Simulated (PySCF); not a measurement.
# n-isopropylacrylamide (C₆H₁₁NO): runs on many settings, part 2 of 2

PySCF 2.14.0. Atoms count from 0.

## 6. Indirect couplings: BHandHLYP/SBKJC-VDZ

What the job is given:

```
{"job": {"kind": "j", "xc": "BHandHLYP", "basis": "SBKJC-VDZ", "scf": {"level_shift": 0.9, "max_cycle": 88}}, "charge": 0, "multiplicity": 1}
C      3.657575    -0.171568     0.134473
C      2.412833    -0.621702     0.112913
C      1.260834     0.318348     0.102900
O      1.385926     1.527765     0.112703
N      0.052345    -0.295011     0.081129
C     -1.204719     0.424155     0.054118
C     -1.971409     0.092119    -1.224611
C     -2.028701     0.093405     1.297048
H      3.839048     0.890781     0.145997
H      4.514808    -0.823113     0.140717
H      2.187273    -1.679473     0.099418
H      0.002570    -1.301584     0.073885
H     -0.933918     1.484973     0.059028
H     -1.362341     0.315207    -2.097152
H     -2.882858     0.680825    -1.277861
H     -2.239013    -0.963156    -1.245100
H     -2.947180     0.673676     1.302002
H     -1.465756     0.327858     2.197092
H     -2.287120    -0.964256     1.312107
```

With the program's defaults for keys left out, this is: BHandHLYP/SBKJC-VDZ indirect spin-spin coupling, non-relativistic, gas phase.

Output:

```text
final grid: 148544 points
cycle   1  E = -65.6728805815  dE = -4.422e+00  |g| = 8.597e-01  |ddm| = 5.759e+00
cycle   2  E = -65.8933073866  dE = -2.204e-01  |g| = 3.106e-01  |ddm| = 1.767e+00
cycle   3  E = -65.9236621485  dE = -3.035e-02  |g| = 1.420e-01  |ddm| = 8.057e-01
cycle   4  E = -65.9326919764  dE = -9.030e-03  |g| = 7.989e-02  |ddm| = 4.821e-01
cycle   5  E = -65.9359263433  dE = -3.234e-03  |g| = 4.524e-02  |ddm| = 2.953e-01
cycle   6  E = -65.9370797571  dE = -1.153e-03  |g| = 2.615e-02  |ddm| = 1.818e-01
cycle   7  E = -65.9374810650  dE = -4.013e-04  |g| = 1.557e-02  |ddm| = 1.050e-01
cycle   8  E = -65.9376289552  dE = -1.479e-04  |g| = 9.996e-03  |ddm| = 6.405e-02
cycle   9  E = -65.9376866379  dE = -5.768e-05  |g| = 6.809e-03  |ddm| = 3.931e-02
cycle  10  E = -65.9377126919  dE = -2.605e-05  |g| = 4.050e-03  |ddm| = 2.385e-02
cycle  11  E = -65.9377228297  dE = -1.014e-05  |g| = 3.054e-03  |ddm| = 1.559e-02
cycle  12  E = -65.9377277094  dE = -4.880e-06  |g| = 2.344e-03  |ddm| = 9.953e-03
cycle  13  E = -65.9377301886  dE = -2.479e-06  |g| = 1.746e-03  |ddm| = 6.186e-03
cycle  14  E = -65.9377314669  dE = -1.278e-06  |g| = 1.295e-03  |ddm| = 3.822e-03
cycle  15  E = -65.9377321143  dE = -6.474e-07  |g| = 9.752e-04  |ddm| = 2.365e-03
cycle  16  E = -65.9377324598  dE = -3.455e-07  |g| = 7.353e-04  |ddm| = 1.510e-03
cycle  17  E = -65.9377326479  dE = -1.881e-07  |g| = 5.453e-04  |ddm| = 9.516e-04
cycle  18  E = -65.9377327491  dE = -1.012e-07  |g| = 4.042e-04  |ddm| = 6.295e-04
cycle  19  E = -65.9377328037  dE = -5.462e-08  |g| = 2.996e-04  |ddm| = 4.170e-04
cycle  20  E = -65.9377328336  dE = -2.993e-08  |g| = 2.229e-04  |ddm| = 2.916e-04
cycle  21  E = -65.9377328500  dE = -1.640e-08  |g| = 1.661e-04  |ddm| = 2.117e-04
cycle  22  E = -65.9377328590  dE = -8.997e-09  |g| = 1.234e-04  |ddm| = 1.516e-04
cycle  23  E = -65.9377328639  dE = -4.927e-09  |g| = 9.199e-05  |ddm| = 1.110e-04
cycle  24  E = -65.9377328666  dE = -2.705e-09  |g| = 6.832e-05  |ddm| = 8.016e-05
cycle  25  E = -65.9377328681  dE = -1.481e-09  |g| = 5.080e-05  |ddm| = 5.967e-05
cycle  26  E = -65.9377328689  dE = -8.112e-10  |g| = 3.753e-05  |ddm| = 4.347e-05
cycle  27  E = -65.9377328694  dE = -4.410e-10  |g| = 2.764e-05  |ddm| = 3.176e-05
level shift removed, Fock matrix diagonalised once more
converged SCF energy = -65.9377328694

Indirect spin-spin couplings (Hz)
  i      j    bonds     total        FC       PSO       DSO        SD
  0 C    1 C    1     -7.822     0.000    -7.956     0.134         -
  0 C    2 C    2      0.200     0.000     0.181     0.019         -
  0 C    3 O    3     -0.246    -0.000    -0.245    -0.001         -
  0 C    4 N    3     -0.555    -0.000    -0.218     0.015    -0.352
  0 C    8 H    1      0.285    -0.021    -0.231     0.537         -
  0 C    9 H    1      0.352    -0.019    -0.152     0.524         -
  0 C   10 H    2     -1.875     0.010    -1.615    -0.269         -
  1 C    2 C    1     -1.184     0.000    -1.433     0.249         -
  1 C    3 O    2      0.142    -0.000     0.146    -0.005         -
  1 C    4 N    2      0.241     0.000     0.057    -0.017     0.201
  1 C    5 C    3     -0.005     0.000     0.025    -0.030         -
  1 C    8 H    2     -1.929     0.005    -1.722    -0.213         -
  1 C    9 H    2     -1.853     0.008    -1.599    -0.262         -
  1 C   10 H    1      0.958     0.018     0.185     0.755         -
  1 C   11 H    3      0.155    -0.000     0.006     0.149         -
  2 C    3 O    1     11.140     0.000    11.312    -0.172         -
  2 C    4 N    1      2.757     0.000     2.772    -0.120     0.104
  2 C    5 C    2     -0.228     0.000    -0.253     0.025         -
  2 C    6 C    3     -0.002     0.000     0.013    -0.014         -
  2 C    7 C    3     -0.003     0.000     0.012    -0.015         -
  2 C    8 H    3     -0.082    -0.003    -0.151     0.072         -
  2 C    9 H    3     -0.124    -0.004     0.072    -0.192         -
  2 C   10 H    2     -0.119     0.001    -0.172     0.052         -
  2 C   11 H    2     -1.244     0.002    -1.081    -0.165         -
  2 C   12 H    3     -0.414    -0.001    -0.559     0.146         -
  2 C   14 H    4     -0.160    -0.000     0.011    -0.171         -
  2 C   16 H    4     -0.161    -0.000     0.011    -0.172         -
  3 O    4 N    2     -1.527     0.000    -2.561     0.004     1.030
  3 O    5 C    3      0.378     0.000     0.392    -0.013         -
  3 O   10 H    3      0.503     0.002     0.352     0.150         -
  3 O   11 H    3      1.891     0.000     1.675     0.217         -
  3 O   12 H    4      0.153    -0.000     0.336    -0.183         -
  3 O   15 H    5      0.183     0.000     0.093     0.089         -
  3 O   18 H    5      0.183     0.000     0.094     0.089         -
  4 N    5 C    1     -0.343    -0.000     0.200    -0.107    -0.437
  4 N    6 C    2      0.129    -0.000     0.102    -0.015     0.042
  4 N    7 C    2      0.126    -0.000     0.101    -0.015     0.041
  4 N   10 H    3     -0.008     0.000     0.028    -0.053     0.017
  4 N   11 H    1     -2.851    -0.004    -2.065    -0.443    -0.339
  4 N   12 H    2     -0.235    -0.001    -0.171    -0.044    -0.019
  4 N   13 H    3      0.016     0.000     0.014    -0.039     0.040
  4 N   14 H    3      0.047     0.001    -0.030     0.085    -0.009
  4 N   15 H    3     -0.063     0.000    -0.043    -0.028     0.008
  4 N   16 H    3      0.046     0.001    -0.030     0.085    -0.009
  4 N   17 H    3      0.014     0.000     0.012    -0.037     0.038
  4 N   18 H    3     -0.065     0.000    -0.044    -0.029     0.008
  5 C    6 C    1     -0.187     0.000    -0.379     0.192         -
  5 C    7 C    1     -0.189     0.000    -0.381     0.192         -
  5 C   11 H    2     -0.119     0.001     0.019    -0.139         -
  5 C   12 H    1      1.095     0.000     0.176     0.919         -
  5 C   13 H    2      0.039     0.002     0.012     0.025         -
  5 C   14 H    2      0.115     0.002     0.101     0.012         -
  5 C   15 H    2      0.036     0.001     0.009     0.026         -
  5 C   16 H    2      0.116     0.002     0.101     0.013         -
  5 C   17 H    2      0.039     0.002     0.013     0.024         -
  5 C   18 H    2      0.037     0.001     0.009     0.026         -
  6 C    7 C    2     -0.145     0.000    -0.161     0.016         -
  6 C   11 H    3      0.027    -0.000     0.036    -0.009         -
  6 C   12 H    2     -0.052     0.002    -0.050    -0.004         -
  6 C   13 H    1      1.254    -0.014     0.611     0.657         -
  6 C   14 H    1      1.277    -0.016     0.641     0.652         -
  6 C   15 H    1      1.286    -0.016     0.620     0.683         -
  6 C   16 H    3      0.008    -0.001     0.001     0.008         -
  6 C   17 H    3     -0.162    -0.004     0.091    -0.249         -
  6 C   18 H    3     -0.001    -0.001    -0.015     0.015         -
  7 C   11 H    3      0.025    -0.000     0.038    -0.013         -
  7 C   12 H    2     -0.051     0.002    -0.049    -0.005         -
  7 C   13 H    3     -0.162    -0.004     0.091    -0.249         -
  7 C   14 H    3      0.007    -0.001     0.002     0.005         -
  7 C   15 H    3      0.000    -0.001    -0.016     0.017         -
  7 C   16 H    1      1.277    -0.016     0.642     0.652         -
  7 C   17 H    1      1.254    -0.014     0.612     0.656         -
  7 C   18 H    1      1.286    -0.017     0.620     0.682         -
  8 H    9 H    2     -6.778    -5.555     0.807    -2.031         -
  8 H   10 H    3     13.596    15.331     0.047    -1.782         -
  8 H   11 H    5     -0.399     0.177     0.300    -0.877         -
  8 H   12 H    6     -0.243     0.007     0.087    -0.336         -
  8 H   14 H    7     -0.285    -0.015     0.181    -0.451         -
  8 H   15 H    7     -0.273     0.019     0.177    -0.469         -
  8 H   16 H    7     -0.284    -0.014     0.182    -0.452         -
  8 H   18 H    7     -0.272     0.019     0.177    -0.467         -
  9 H   10 H    3     10.043    10.916    -0.299    -0.575         -
  9 H   12 H    6     -0.416    -0.007     0.208    -0.617         -
  9 H   13 H    7     -0.192     0.021     0.105    -0.317         -
  9 H   14 H    7     -0.288     0.008     0.197    -0.493         -
  9 H   15 H    7     -0.216     0.019     0.136    -0.370         -
  9 H   16 H    7     -0.286     0.009     0.198    -0.493         -
  9 H   17 H    7     -0.195     0.020     0.107    -0.323         -
  9 H   18 H    7     -0.215     0.019     0.136    -0.370         -
 10 H   11 H    4      0.666    -0.312    -0.759     1.737         -
 10 H   12 H    5     -0.442     0.027     0.350    -0.819         -
 10 H   14 H    6     -0.309    -0.003     0.269    -0.574         -
 10 H   16 H    6     -0.309    -0.004     0.270    -0.575         -
 11 H   12 H    3      7.739     8.988     0.830    -2.080         -
 11 H   13 H    4     -0.479    -0.155     0.067    -0.392         -
 11 H   14 H    4     -0.959    -0.344     0.448    -1.063         -
 11 H   15 H    4      0.315    -0.081    -0.463     0.859         -
 11 H   16 H    4     -0.961    -0.348     0.448    -1.060         -
 11 H   17 H    4     -0.494    -0.153     0.081    -0.422         -
 11 H   18 H    4      0.315    -0.079    -0.461     0.855         -
 12 H   13 H    3      3.007     3.128    -0.011    -0.110         -
 12 H   14 H    3      2.798     2.978    -0.020    -0.160         -
 12 H   15 H    3      9.460    10.323     0.635    -1.498         -
 12 H   16 H    3      2.708     2.894    -0.014    -0.172         -
 12 H   17 H    3      3.085     3.203    -0.014    -0.104         -
 12 H   18 H    3      9.457    10.319     0.636    -1.498         -
 13 H   14 H    2    -14.673   -13.816     0.663    -1.520         -
 13 H   15 H    2    -13.752   -12.930     0.624    -1.446         -
 13 H   16 H    4     -0.417     0.105     0.424    -0.946         -
 13 H   17 H    4      1.537     2.091     0.571    -1.124         -
 13 H   18 H    4     -0.788    -0.262     0.428    -0.954         -
 14 H   15 H    2    -14.302   -13.498     0.679    -1.484         -
 14 H   16 H    4      0.541     0.208    -0.409     0.742         -
 14 H   17 H    4     -0.442     0.077     0.423    -0.942         -
 14 H   18 H    4     -0.533    -0.233     0.120    -0.421         -
 15 H   16 H    4     -0.523    -0.233     0.110    -0.400         -
 15 H   17 H    4     -0.780    -0.252     0.429    -0.957         -
 15 H   18 H    4      0.162    -0.238    -0.452     0.852         -
 16 H   17 H    2    -14.686   -13.828     0.663    -1.521         -
 16 H   18 H    2    -14.301   -13.496     0.680    -1.484         -
 17 H   18 H    2    -13.784   -12.962     0.626    -1.448         -
```

It took 17 s on 1 thread of Arm Neoverse V2, shared host; peak memory 0.6 GiB.

A normal end doesn't make this result sound: the basis SBKJC-VDZ leaves the core to a potential or lacks core functions, which properties at the nuclei need. Its HOMO lies at -8.35 eV, against -7.29 eV in step 2 (PBE0/pcSseg-1), a different level, so the two don't compare directly.

## 7. What came out

This closing draws on all 2 parts.

| quantity | value |
| --- | --- |
| 13C shifts against TMS (PBE0/pcSseg-1, means over atoms taken as alike) | 163.8, 137.5, 137.0, 41.3, 25.9 ppm |
| 1H shifts against TMS (PBE0/pcSseg-1, means over atoms taken as alike) | 6.90, 6.01, 5.85, 4.74, 4.28, 1.14 ppm |
| 17O shifts against H2O (PBE0/pcSseg-1) | 362.9 ppm |
| 15N shifts against NH3 (PBE0/pcSseg-1) | 158.1 ppm |
| lowest singlet (PBE0/def2-SVPD) | 4.66 eV (266 nm), f = 0.000 |
| brightest single state of those computed | state 3, 6.57 eV, f = 0.468 |
| lowest triplet | 3.96 eV |
| property runs in this session | 5, of which 0 failed and 1 gave unsound results |

Single values in the summary come from the first sound run of each kind (PBE0/pcSseg-1; PBE0/def2-SVPD), which need not be the best level. C2 (amide carbonyl carbon) lies farthest downfield among carbon, at 163.8 ppm; it is a carbonyl in resonance with an O or N lone pair, the region of acids, esters and amides. At PBE0/pcSseg-1: Shielding is most anisotropic at O3 (span 696 ppm, paramagnetic term -430 ppm). The lowest singlet, at 4.66 eV, is HOMO−1→LUMO 0.96 and is dark; of the 6 states computed, the strongest absorption comes from state 3 at 6.57 eV. The lowest triplet lies 0.70 eV below the lowest singlet (triplets in Tamm-Dancoff, singlets in full TDDFT).
